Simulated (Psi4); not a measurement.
# GaNH3 (SMILES [NH2][GaH]) at UTPSSh/def2-TZVP, part 2 of 2

Psi4 1.11. The steps go on from the part before.

## Step 3: The singlet cation

File input.in:

```
memory 2200 MB

molecule {
  1 1
  N
  Ga 1 r2
  H 1 r3 2 a3
  H 1 r4 3 a4 2 d4
  H 2 r5 1 a5 4 d5

  r2 = 1.825229
  r3 = 1.008068
  a3 = 123.79517
  r4 = 1.005722
  a4 = 111.8966
  d4 = -179.99973
  r5 = 1.594126
  a5 = 116.86458
  d5 = -179.93664
  symmetry c1
}

set reference rks
set puream true
set e_convergence 1e-09
set d_convergence 1e-08
set scf_type pk
set dft_radial_points 99
set dft_spherical_points 590

e, wfn = gradient('tpssh/def2-TZVP', return_wfn=True)
oeprop(wfn, 'LOWDIN_CHARGES', 'WIBERG_LOWDIN_INDICES', 'DIPOLE')
```

Launch:

```
$ psi4 -i input.in -o input.out -n 1
```

input.out:

```text
Psi4 1.11 release

gradient() will perform analytic gradient computation.

   => Loading Basis Set <=

    Name: DEF2-TZVP
    Role: ORBITAL
    Keyword: BASIS

         ---------------------------------------------------------
                                   SCF
                              RKS Reference
                        1 Threads,   2098 MiB Core
         ---------------------------------------------------------

  ==> Geometry <==

    Molecular point group: c1
    Full point group: C1

    Geometry (in Angstrom), charge = 1, multiplicity = 1:

       Center              X                  Y                   Z               Mass
    ------------   -----------------  -----------------  -----------------  -----------------
         N            0.000018476069    -0.016756505455    -1.480289870146    14.003074004430
         GA           0.000018476069    -0.016756505455     0.344939129854    68.925573500000
         H            0.000018476069     0.820979617281    -2.041003060009     1.007825032230
         H            0.000022873518    -0.847500317429    -2.047159749512     1.007825032230
         H           -0.001561648628     1.405325839812     1.065298075354     1.007825032230

  Running in c1 symmetry.

  Rotational constants: A =      5.00857  B =      0.34757  C =      0.32501 [cm^-1]
  Rotational constants: A = 150153.03982  B =  10419.73661  C =   9743.58930 [MHz]
  Nuclear repulsion =   95.419932275568016

  Charge       = 1
  Multiplicity = 1
  Electrons    = 40
  Nalpha       = 20
  Nbeta        = 20

  ==> Algorithm <==

  SCF Algorithm Type is PK.
  DIIS enabled.
  MOM disabled.
  Fractional occupation disabled.
  Guess Type is SAD.
  Energy threshold   = 1.00e-09
  Density threshold  = 1.00e-08
  Integral threshold = 1.00e-12

  ==> Primary Basis <==

  Basis Set: DEF2-TZVP
    Blend: DEF2-TZVP
    Number of shells: 39
    Number of basis functions: 97
    Number of Cartesian functions: 109
    Spherical Harmonics?: true
    Max angular momentum: 3

  ==> DFT Potential <==

   => LibXC <=

    Version 7.1.2

   => Composite Functional: TPSSH <=

    TPSSh Hyb-GGA Exchange-Correlation Functional

    Deriv               =              1
    GGA                 =           TRUE
    Meta                =           TRUE

    Exchange Hybrid     =           TRUE
    MP2 Hybrid          =          FALSE

   => Exchange Functionals <=

    0.9000   Tao, Perdew, Staroverov & Scuseria

   => Exact (HF) Exchange <=

    0.1000               HF

   => Correlation Functionals <=

    1.0000   Tao, Perdew, Staroverov & Scuseria

   => LibXC Density Thresholds  <==

    XC_HYB_MGGA_XC_TPSSH:  1.00E-15

   => Molecular Quadrature <=

    Radial Scheme          =       TREUTLER
    Pruning Scheme         =           NONE
    Nuclear Scheme         =       TREUTLER

    Blocking Scheme        =         OCTREE
    BS radius alpha        =              1
    Pruning alpha          =              1
    Radial Points          =             99
    Spherical Points       =            590
    Total Points           =         279239
    Total Blocks           =           2065
    Max Points             =            256
    Max Functions          =             96
    Weights Tolerance      =       1.00E-15

  ==> Integral Setup <==

  Using in-core PK algorithm.
   Calculation information:
      Number of atoms:                   5
      Number of AO shells:              39
      Number of primitives:             76
      Number of atomic orbitals:       109
      Number of basis functions:        97

      Integral cutoff                 1.00e-12
      Number of threads:                 1

  Performing in-core PK
  Using 22595762 doubles for integral storage.
  We computed 290694 shell quartets total.
  Whereas there are 304590 unique shell quartets.

  ==> DiskJK: Disk-Based J/K Matrices <==

    J tasked:                  Yes
    K tasked:                  Yes
    wK tasked:                  No
    Memory [MiB]:              675
    Schwarz Cutoff:          1E-12

  Cached 50.0% of DFT collocation blocks in 0.816 [GiB].

  Minimum eigenvalue in the overlap matrix is 4.5047190584E-03.
  Reciprocal condition number of the overlap matrix is 7.4044016997E-04.
    Using symmetric orthogonalization.

  ==> Pre-Iterations <==

  SCF Guess: Superposition of Atomic Densities via on-the-fly atomic UHF (no occupation information).

   -------------------------
    Irrep   Nso     Nmo
   -------------------------
     A         97      97
   -------------------------
    Total      97      97
   -------------------------

  ==> Iterations <==

                        Total Energy        Delta E     RMS |[F,P]|

   @RKS iter SAD: -1977.98037278247648   -1.97798e+03   0.00000e+00
   @RKS iter   1: -1979.19768834223055   -1.21732e+00   3.32660e-02 DIIS/ADIIS
   @RKS iter   2: -1949.19845169136511    2.99992e+01   1.21068e-01 ADIIS
   @RKS iter   3: -1978.64855314230158   -2.94501e+01   3.39983e-02 DIIS/ADIIS
   @RKS iter   4: -1980.68660040041800   -2.03805e+00   1.03586e-02 DIIS/ADIIS
   @RKS iter   5: -1981.07849750096148   -3.91897e-01   1.90357e-03 DIIS/ADIIS
   @RKS iter   6: -1981.08952847140222   -1.10310e-02   7.03321e-04 DIIS/ADIIS
   @RKS iter   7: -1981.09300314922871   -3.47468e-03   1.29436e-04 DIIS/ADIIS
   @RKS iter   8: -1981.09309290762144   -8.97584e-05   5.62099e-05 DIIS
   @RKS iter   9: -1981.09311685469083   -2.39471e-05   1.03247e-05 DIIS
   @RKS iter  10: -1981.09311766277847   -8.08088e-07   1.66091e-06 DIIS
   @RKS iter  11: -1981.09311767906593   -1.62875e-08   4.32770e-07 DIIS
   @RKS iter  12: -1981.09311767998429   -9.18362e-10   2.44294e-08 DIIS
   @RKS iter  13: -1981.09311767999043   -6.13909e-12   7.40931e-09 DIIS
  Energy and wave function converged.

  ==> Post-Iterations <==

   Electrons on quadrature grid:
      Ntotal   =   40.0000000359 ; deviation = 3.592e-08

    Orbital Energies [Eh]
    ---------------------

    Doubly Occupied:

       1A   -372.585970     2A    -46.020329     3A    -40.744960
       4A    -40.744911     5A    -40.740419     6A    -14.462276
       7A     -5.726098     8A     -4.007945     9A     -4.006796
      10A     -3.995965    11A     -1.084299    12A     -1.073423
      13A     -1.072880    14A     -1.066239    15A     -1.063599
      16A     -1.013631    17A     -0.681248    18A     -0.677198
      19A     -0.568305    20A     -0.467765

    Virtual:

      21A     -0.390154    22A     -0.268829    23A     -0.177033
      24A     -0.138346    25A     -0.085580    26A     -0.071087
      27A     -0.034202    28A     -0.032385    29A     -0.018514
      30A      0.021012    31A      0.029857    32A      0.033507
      33A      0.043504    34A      0.099172    35A      0.174350
      36A      0.189415    37A      0.223971    38A      0.238467
      39A      0.276332    40A      0.321544    41A      0.367913
      42A      0.376836    43A      0.543155    44A      0.556930
      45A      0.569351    46A      0.571690    47A      0.649875
      48A      0.653089    49A      0.666690    50A      0.711284
      51A      0.723844    52A      0.789516    53A      0.850332
      54A      0.872107    55A      0.993892    56A      1.093013
      57A      1.188150    58A      1.250338    59A      1.253512
      60A      1.521574    61A      1.579670    62A      1.622865
      63A      1.682379    64A      1.729029    65A      1.819072
      66A      1.898752    67A      1.940863    68A      1.969669
      69A      2.001441    70A      2.005831    71A      2.090910
      72A      2.093925    73A      2.177215    74A      2.202554
      75A      2.314687    76A      2.400755    77A      2.456995
      78A      2.648828    79A      2.886125    80A      2.914295
      81A      2.986413    82A      3.151518    83A      3.535624
      84A      3.805349    85A      3.980222    86A      4.087449
      87A      4.101771    88A      4.263668    89A      4.392147
      90A      4.532002    91A      4.577117    92A      4.664324
      93A      4.824038    94A      5.068205    95A      5.194755
      96A      5.596065    97A     31.583601

    Final Occupation by Irrep:
              A
    DOCC [    20 ]
    NA   [    20 ]
    NB   [    20 ]

  @RKS Final Energy: -1981.09311767999043

   => Energetics <=

    Nuclear Repulsion Energy =             95.4199322755680157
    One-Electron Energy =               -2938.7429135412580763
    Two-Electron Energy =                 936.9324586364843981
    DFT Exchange-Correlation Energy =     -74.7025950507849927
    Empirical Dispersion Energy =           0.0000000000000000
    VV10 Nonlocal Energy =                  0.0000000000000000
    Total Energy =                      -1981.0931176799906552

Computation Completed

Properties will be evaluated at   0.000000,   0.000000,   0.000000 [a0]

Properties computed using the SCF density matrix

 Multipole Moments:

 ------------------------------------------------------------------------------------
     Multipole            Electronic (a.u.)      Nuclear  (a.u.)        Total (a.u.)
 ------------------------------------------------------------------------------------

 L = 1.  Multiply by 2.5417464519 to convert [e a0] to [Debye]
 Dipole X            :          0.0016295           -0.0015462            0.0000833
 Dipole Y            :         -1.7821974            1.4022863           -0.3799111
 Dipole Z            :          5.2697621           -5.0867285            0.1830336
 Magnitude           :                                                    0.4217034

 ------------------------------------------------------------------------------------

	total time  =         42 seconds =       0.70 minutes

         ------------------------------------------------------------
                                   SCF GRAD
         ------------------------------------------------------------

  ==> Geometry <==

    Molecular point group: c1
    Full point group: C1

    Geometry (in Angstrom), charge = 1, multiplicity = 1:

       Center              X                  Y                   Z               Mass
    ------------   -----------------  -----------------  -----------------  -----------------
         N            0.000018476069    -0.016756505455    -1.480289870146    14.003074004430
         GA           0.000018476069    -0.016756505455     0.344939129854    68.925573500000
         H            0.000018476069     0.820979617281    -2.041003060009     1.007825032230
         H            0.000022873518    -0.847500317429    -2.047159749512     1.007825032230
         H           -0.001561648628     1.405325839812     1.065298075354     1.007825032230

  Nuclear repulsion =   95.419932275568016

  ==> Basis Set <==

  Basis Set: DEF2-TZVP
    Blend: DEF2-TZVP
    Number of shells: 39
    Number of basis functions: 97
    Number of Cartesian functions: 109
    Spherical Harmonics?: true
    Max angular momentum: 3

  ==> DirectJKGrad: Integral-Direct SCF Gradients <==

    Gradient:                    1
    J tasked:                  Yes
    K tasked:                  Yes
    wK tasked:                  No
    Integrals threads:           1
    Schwarz Cutoff:          1E-12

  ==> DFT Potential <==

   => LibXC <=

    Version 7.1.2

   => Composite Functional: TPSSH <=

    TPSSh Hyb-GGA Exchange-Correlation Functional

    Deriv               =              1
    GGA                 =           TRUE
    Meta                =           TRUE

    Exchange Hybrid     =           TRUE
    MP2 Hybrid          =          FALSE

   => Exchange Functionals <=

    0.9000   Tao, Perdew, Staroverov & Scuseria

   => Exact (HF) Exchange <=

    0.1000               HF

   => Correlation Functionals <=

    1.0000   Tao, Perdew, Staroverov & Scuseria

   => LibXC Density Thresholds  <==

    XC_HYB_MGGA_XC_TPSSH:  1.00E-15

   => Molecular Quadrature <=

    Radial Scheme          =       TREUTLER
    Pruning Scheme         =           NONE
    Nuclear Scheme         =       TREUTLER

    Blocking Scheme        =         OCTREE
    BS radius alpha        =              1
    Pruning alpha          =              1
    Radial Points          =             99
    Spherical Points       =            590
    Total Points           =         279239
    Total Blocks           =           2065
    Max Points             =            256
    Max Functions          =             96
    Weights Tolerance      =       1.00E-15

  -Total Gradient:
     Atom            X                  Y                   Z
    ------   -----------------  -----------------  -----------------
       1        0.000020024881     0.032726258850    -0.028656520950
       2        0.000024593444    -0.046987871050     0.043195747047
       3       -0.000021958509    -0.010723355651    -0.004175298138
       4       -0.000007783687     0.004026656203     0.004642464634
       5       -0.000014869609     0.020950937200    -0.015000446088

	total time  =         12 seconds =       0.20 minutes

Properties will be evaluated at   0.000000,   0.000000,   0.000000 [a0]
OEProp: No title given, name of density matrix used for the following properties is 'SCF density'

 Multipole Moments:

 ------------------------------------------------------------------------------------
     Multipole            Electronic (a.u.)      Nuclear  (a.u.)        Total (a.u.)
 ------------------------------------------------------------------------------------

 L = 1.  Multiply by 2.5417464519 to convert [e a0] to [Debye]
 Dipole X            :          0.0016295           -0.0015462            0.0000833
 Dipole Y            :         -1.7821974            1.4022863           -0.3799111
 Dipole Z            :          5.2697621           -5.0867285            0.1830336
 Magnitude           :                                                    0.4217034

 ------------------------------------------------------------------------------------
  Lowdin Charges: (a.u.)
   Center  Symbol    Alpha    Beta     Spin     Total
       1     N     3.61788  3.61788  0.00000 -0.23577
       2    GA    15.08865 15.08865  0.00000  0.82270
       3     H     0.40144  0.40144  0.00000  0.19712
       4     H     0.41074  0.41074  0.00000  0.17851
       5     H     0.48128  0.48128  0.00000  0.03743

  Total alpha = 20.00000, Total beta = 20.00000, Total charge =  1.00000

  Wiberg Bond Indices using Orthogonal Lowdin Orbitals:

  Irrep: 1 Size: 5 x 5

                 1                   2                   3                   4                   5

    1     0.00000000000000     1.70661034247492     0.92816887800963     0.95406614047232     0.05783054310299
    2     1.70661034247492     0.00000000000000     0.11032647536050     0.09514561390155     0.95316650647909
    3     0.92816887800963     0.11032647536050     0.00000000000000     0.03505759632039     0.00664929437705
    4     0.95406614047232     0.09514561390155     0.03505759632039     0.00000000000000     0.00606662604341
    5     0.05783054310299     0.95316650647909     0.00664929437705     0.00606662604341     0.00000000000000

  Atomic Valences:

 #  #
 Irrep: 1
      1:    3.646675904059863
      2:    2.865248938216058
      3:    1.080202244067576
      4:    1.090335976737662
      5:    1.023712970002537

    Psi4 run time: 0:00:53.96
```

Run time: 56 s. Hardware: 1 thread of Intel Xeon Platinum 8259CL at 2.50GHz (Skylake/Cascade Lake), shared host; peak memory 1.3 GiB.

## Step 4: Results

This closing draws on all 2 parts.

Level: UTPSSh/def2-TZVP.

```
                                          quantity           value
                       doublet GaNH3: total energy  -1981.38560 Eh
                      doublet GaNH3: dipole moment          1.07 D
 doublet GaNH3: HOMO energy (highest over α and β)        -5.12 eV
  doublet GaNH3: LUMO energy (lowest over α and β)        -2.86 eV
                               doublet GaNH3: ⟨S²⟩           0.754
           doublet GaNH3: largest force on an atom      0.182 eV/Å
                      singlet cation: total energy  -1981.09312 Eh
                       singlet cation: HOMO energy       -12.73 eV
                       singlet cation: LUMO energy       -10.62 eV
                     singlet cation: HOMO–LUMO gap         2.11 eV
          singlet cation: largest force on an atom      3.282 eV/Å
vertical ionisation energy (to the singlet cation)        7.959 eV
```

In words: Removing an electron at fixed nuclei costs 7.96 eV (768 kJ/mol). Only the singlet of the ionised species was computed; a triplet could lie lower.
